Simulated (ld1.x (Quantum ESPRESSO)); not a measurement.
# Hf: generating and testing a PAW potential

Task: generate the file, and judge it by its errors in other configurations, its logarithmic derivatives, its ghosts and its cutoff.

Program: ld1.x (Quantum ESPRESSO) 7.5. Reference atom: PBE, scalar-relativistic, spherical and spin-unpolarised. All values are calculated.

## 1. The atom and the settings

Typed settings, in words:

```json
{"element": "hafnium (Hf, Z = 72)", "type": "PAW", "frozen core": "[Kr] 4d10 4f14", "valence charge": "12", "reference configuration": "5s2 5p6 5d2 6s2 6p0", "partial waves": "5s (bound): rcut 1.60, rcutus 1.80 bohr; 6s (bound): rcut 1.60, rcutus 1.80 bohr; 5p (bound): rcut 1.75, rcutus 1.90 bohr; 6p (bound, empty): rcut 1.75, rcutus 1.90 bohr; 5d (bound): rcut 1.95, rcutus 2.35 bohr; 5d channel at 1.3 Ry: rcut 1.95, rcutus 2.35 bohr", "local potential": "all-electron potential smoothed inside 1.85 bohr (lloc = -1)", "core correction": "Bessel-smoothed model core inside 1.10 bohr", "augmentation charge": "BESSEL, radius 1.60 bohr"}
```

The outer shells as boxes (Hund's rule for the drawing; the calculation is spin-unpolarised):

```
[Kr] core
4d [↑↓][↑↓][↑↓][↑↓][↑↓]
4f [↑↓][↑↓][↑↓][↑↓][↑↓][↑↓][↑↓]
5s [↑↓]
5p [↑↓][↑↓][↑↓]
5d [↑ ][↑ ][  ][  ][  ]
6s [↑↓]
6p [  ][  ][  ]
```

An earlier all-electron run gives the scale for the radii.

All-electron outer shells of the reference configuration (PBE, scalar-relativistic, ld1.x):

| shell | level (eV) | outermost node (bohr) | outermost maximum (bohr) |
| --- | --- | --- | --- |
| 4d | -206.67 | 0.23 | 0.47 |
| 5s | -67.02 | 0.55 | 1.01 |
| 5p | -35.57 | 0.60 | 1.16 |
| 4f | -16.83 | – | 0.45 |
| 6s | -5.11 | 1.37 | 2.89 |
| 5d | -2.69 | 0.67 | 1.69 |
| 6p | -1.40 | 1.66 | 4.05 |

## 2. Generating the potential

Hf.in reads:

```
 &input
   title='Hf', zed=72., rel=1, dft='PBE', iswitch=3,
   config='[Xe] 4f14 5d2 6s2 6p0',
   nld=3, rlderiv=2.55, eminld=-7.0, emaxld=5.0, deld=0.02
 /
 &inputp
   pseudotype=3, lpaw=.true., tm=.true., lloc=-1, rcloc=1.85,
   nlcc=.true., new_core_ps=.true., rcore=1.10,
   which_augfun='BESSEL', rmatch_augfun=1.60,
   file_pseudopw='Hf.UPF', file_wfcaegen='ae.wfc', file_wfcncgen='nc.wfc', file_beta='beta', file_chi='chi', file_wfcusgen='us.wfc'
 /
6
5S  1  0   2.00   0.00  1.60  1.80  0.0
6S  2  0   2.00   0.00  1.60  1.80  0.0
5P  2  1   6.00   0.00  1.75  1.90  0.0
6P  3  1   0.00   0.00  1.75  1.90  0.0
5D  3  2   2.00   0.00  1.95  2.35  0.0
5D  3  2   0.00   1.30  1.95  2.35  0.0
 &test
   configts(1)='5s2 5p6 5d2 6s2 6p0'
 /
```

Run with:

```bash
$ ld1.x < Hf.in > Hf.out
```

What the program wrote to Hf.out (without the banner and most projector matrices):

```text
     Program LD1 v.7.5
     --------------------------- All-electron run ----------------------------

     Hf
     scalar relativistic calculation

     atomic number is 72.00
     dft =PBE   lsd =0 sic =0 latt =0  beta=0.20 tr2=1.0E-14
     Exchange-correlation= PBE
                           (   1   4   3   4   0   0   0)
     mesh =1271 r(mesh) =  99.31870 a.u. xmin = -7.00 dx = 0.01250
     1 Ry =  13.60569312 eV, c = 137.03599908

     n l     nl                  e(Ry)          e(Ha)          e(eV)
     1 0     1S 1( 2.00)     -4798.6110     -2399.3055    -65288.4286
     2 0     2S 1( 2.00)      -820.6457      -410.3228    -11165.4529
     2 1     2P 1( 6.00)      -720.5158      -360.2579     -9803.1172
     3 0     3S 1( 2.00)      -186.9869       -93.4935     -2544.0869
     3 1     3P 1( 6.00)      -157.0786       -78.5393     -2137.1631
     4 0     4S 1( 2.00)       -37.6716       -18.8358      -512.5485
     4 1     4P 1( 6.00)       -27.8617       -13.9309      -379.0778
     3 2     3D 1(10.00)      -121.7032       -60.8516     -1655.8558
     5 0     5S 1( 2.00)        -4.9256        -2.4628       -67.0155
     5 1     5P 1( 6.00)        -2.6146        -1.3073       -35.5735
     4 2     4D 1(10.00)       -15.1900        -7.5950      -206.6705
     4 3     4F 1(14.00)        -1.2373        -0.6187       -16.8347
     5 2     5D 1( 2.00)        -0.1976        -0.0988        -2.6887
     6 0     6S 1( 2.00)        -0.3754        -0.1877        -5.1082
     6 1     6P 1( 0.00)        -0.1026        -0.0513        -1.3962

     final scf error:  9.5E-15 reached in  28 iterations

     Etot =  -30156.442974 Ry,  -15078.221487 Ha, -410299.308785 eV

     Ekin =   33046.727666 Ry,   16523.363833 Ha,  449623.635342 eV
     Encl =  -74400.522534 Ry,  -37200.261267 Ha,-1012270.677782 eV
     Eh   =   11812.508265 Ry,    5906.254132 Ha,  160717.362466 eV
     Exc  =    -615.156371 Ry,    -307.578186 Ha,   -8369.628810 eV

     normalization and overlap integrals

     s(1S/1S) =  1.000000  <r> =   0.0190  <r2> =    0.0005  r(max) =   0.0120
     s(2S/2S) =  1.000000  <r> =   0.0804  <r2> =    0.0076  r(max) =   0.0679
     s(2P/2P) =  1.000000  <r> =   0.0717  <r2> =    0.0063  r(max) =   0.0556
     s(3S/3S) =  1.000000  <r> =   0.2086  <r2> =    0.0498  r(max) =   0.1917
     s(3P/3P) =  1.000000  <r> =   0.2085  <r2> =    0.0504  r(max) =   0.1893
     s(4S/4S) =  1.000000  <r> =   0.4682  <r2> =    0.2475  r(max) =   0.4375
     s(4P/4P) =  1.000000  <r> =   0.4976  <r2> =    0.2818  r(max) =   0.4599
     s(3D/3D) =  1.000000  <r> =   0.1890  <r2> =    0.0419  r(max) =   0.1550
     s(5S/5S) =  1.000000  <r> =   1.1348  <r2> =    1.4495  r(max) =   1.0109
     s(5P/5P) =  1.000000  <r> =   1.3423  <r2> =    2.0507  r(max) =   1.1599
     s(4D/4D) =  1.000000  <r> =   0.5352  <r2> =    0.3323  r(max) =   0.4716
     s(4F/4F) =  1.000000  <r> =   0.6773  <r2> =    0.5953  r(max) =   0.4542
     s(5D/5D) =  1.000000  <r> =   2.5139  <r2> =    7.9530  r(max) =   1.6876
     s(6S/6S) =  1.000000  <r> =   3.4500  <r2> =   13.5887  r(max) =   2.8888
     s(6P/6P) =  1.000000  <r> =   5.1293  <r2> =   30.7367  r(max) =   4.0484

     ------------------------ End of All-electron run ------------------------

     --------------------- Generating PAW atomic setup --------------------

      Generating local potential from pseudized AE potential:
      Matching radius rcloc =   1.8500

      Local pseudo, rcloc= 1.865 Estimated cut-off energy=     7.21 Ry

      Computing core charge for nlcc:

       r > 1.10 : true rho core
      Core charge pseudized with two Bessel functions
      Integrated core pseudo-charge :  15.81
      Wfc-us  5S rcutus= 1.819  Estimated cut-off energy=    16.66 Ry
      Wfc-us  6S rcutus= 1.819  Estimated cut-off energy=    33.50 Ry
      Wfc-us  5P rcutus= 1.912  Estimated cut-off energy=    22.91 Ry
      Wfc-us  6P rcutus= 1.912  Estimated cut-off energy=    40.45 Ry
      Wfc-us  5D rcutus= 2.336  Estimated cut-off energy=    20.84 Ry
      Wfc-us  5D rcutus= 2.336  Estimated cut-off energy=    32.23 Ry

     Required augmentation: BESSEL   radius:    1.600000
     Suggested rho cutoff for augmentation:  38.53 Ry

     Estimated PAW energy = -695.680723 Ryd

     The PAW screened D coefficients
     6.09208     3.05516     0.00000     0.00000     0.00000     0.00000
     3.05516     1.26453     0.00000     0.00000     0.00000     0.00000
     0.00000     0.00000     0.53084     0.34676     0.00000     0.00000
     0.00000     0.00000     0.34676     0.08314     0.00000     0.00000
     0.00000     0.00000     0.00000     0.00000    -0.02558     0.04432
     0.00000     0.00000     0.00000     0.00000     0.04432     0.04446

     The PAW descreened D coefficients (US)
     0.75817    -0.02432     0.00000     0.00000     0.00000     0.00000
    -0.02432    -0.33034     0.00000     0.00000     0.00000     0.00000
     0.00000     0.00000     0.27691    -0.25834     0.00000     0.00000
     0.00000     0.00000    -0.25834    -0.21458     0.00000     0.00000
     0.00000     0.00000     0.00000     0.00000     0.70321     0.52472
     0.00000     0.00000     0.00000     0.00000     0.52472     0.30278

     ------------------- End of pseudopotential generation -------------------

     [... the all-electron block is printed once more ...]


     Computing logarithmic derivative in   2.56537
     Computing logarithmic derivative in   2.56537
     Computing the partial wave expansion
     R is outside the sphere for l=    0 j= 0.00
     R is outside the sphere for l=    0 j= 0.00
     R is outside the sphere for l=    1 j= 0.00
     R is outside the sphere for l=    1 j= 0.00
     R is outside the sphere for l=    2 j= 0.00
     R is outside the sphere for l=    2 j= 0.00

     ---------------------- Testing the pseudopotential ----------------------

     Hf
     scalar relativistic calculation

     atomic number is 72.00   valence charge is 12.00
     dft = SLA  PW   PBX  PBC   lsd =0 sic =0 latt =0  beta=0.20 tr2=1.0E-14
     mesh =1271 r(mesh) =  99.31870 xmin = -7.00 dx = 0.01250

     n l     nl             e AE (Ry)        e PS (Ry)    De AE-PS (Ry)
     1 0     5S   1( 2.00)       -4.92555       -4.92542       -0.00013
     2 1     5P   1( 6.00)       -2.61460       -2.61448       -0.00012
     3 2     5D   1( 2.00)       -0.19761       -0.19758       -0.00003
     2 0     6S   1( 2.00)       -0.37544       -0.37544       -0.00000
     3 1     6P   1( 0.00)       -0.10262       -0.10261       -0.00000

     eps = 2.6E-15  iter = 20

     Etot =  -30156.442974 Ry,  -15078.221487 Ha, -410299.308785 eV
     Etotps =  -695.680750 Ry,    -347.840375 Ha,   -9465.218797 eV

     Ekin =     199.711550 Ry,      99.855775 Ha,    2717.214057 eV
     Encl =    -355.277081 Ry,    -177.638541 Ha,   -4833.790939 eV
     Ehrt =      75.042422 Ry,      37.521211 Ha,    1021.004158 eV
     Ecxc =    -615.157640 Ry,    -307.578820 Ha,   -8369.646073 eV
     (Ecc =     -38.264760 Ry,     -19.132380 Ha,    -520.618578 eV)

     ---------------------- End of pseudopotential test ----------------------
```

It took 3.8 s on 1 thread of Neoverse-V2, shared host. (Generation and the later configuration tests together.)

Partial waves on a coarse radial grid (AE all-electron, PS pseudo):

| r (bohr) | 5s AE | 5s PS |
| --- | --- | --- |
| 0.118 | 0.2649 | 0.2938 |
| 0.235 | 0.0016 | 0.5681 |
| 0.353 | -0.5820 | 0.8121 |
| 0.470 | -0.3788 | 1.0089 |
| 0.588 | 0.1600 | 1.1533 |
| 0.705 | 0.6425 | 1.2387 |
| 0.822 | 0.9507 | 1.2673 |
| 0.940 | 1.0914 | 1.2436 |
| 1.058 | 1.1068 | 1.1758 |
| 1.175 | 1.0445 | 1.0763 |
| 1.292 | 0.9407 | 0.9566 |
| 1.410 | 0.8193 | 0.8276 |
| 1.528 | 0.6968 | 0.7005 |
| 1.645 | 0.5832 | 0.5842 |
| 1.763 | 0.4808 | 0.4809 |
| 1.880 | 0.3930 | 0.3930 |
| 1.998 | 0.3180 | 0.3180 |
| 2.115 | 0.2561 | 0.2561 |
| 2.232 | 0.2052 | 0.2052 |
| 2.350 | 0.1634 | 0.1634 |
| 2.468 | 0.1297 | 0.1297 |
| 2.585 | 0.1028 | 0.1028 |
| 2.702 | 0.0813 | 0.0813 |
| 2.820 | 0.0640 | 0.0640 |
| 2.938 | 0.0503 | 0.0503 |
| 3.055 | 0.0396 | 0.0396 |

[end of part 1 of 2]
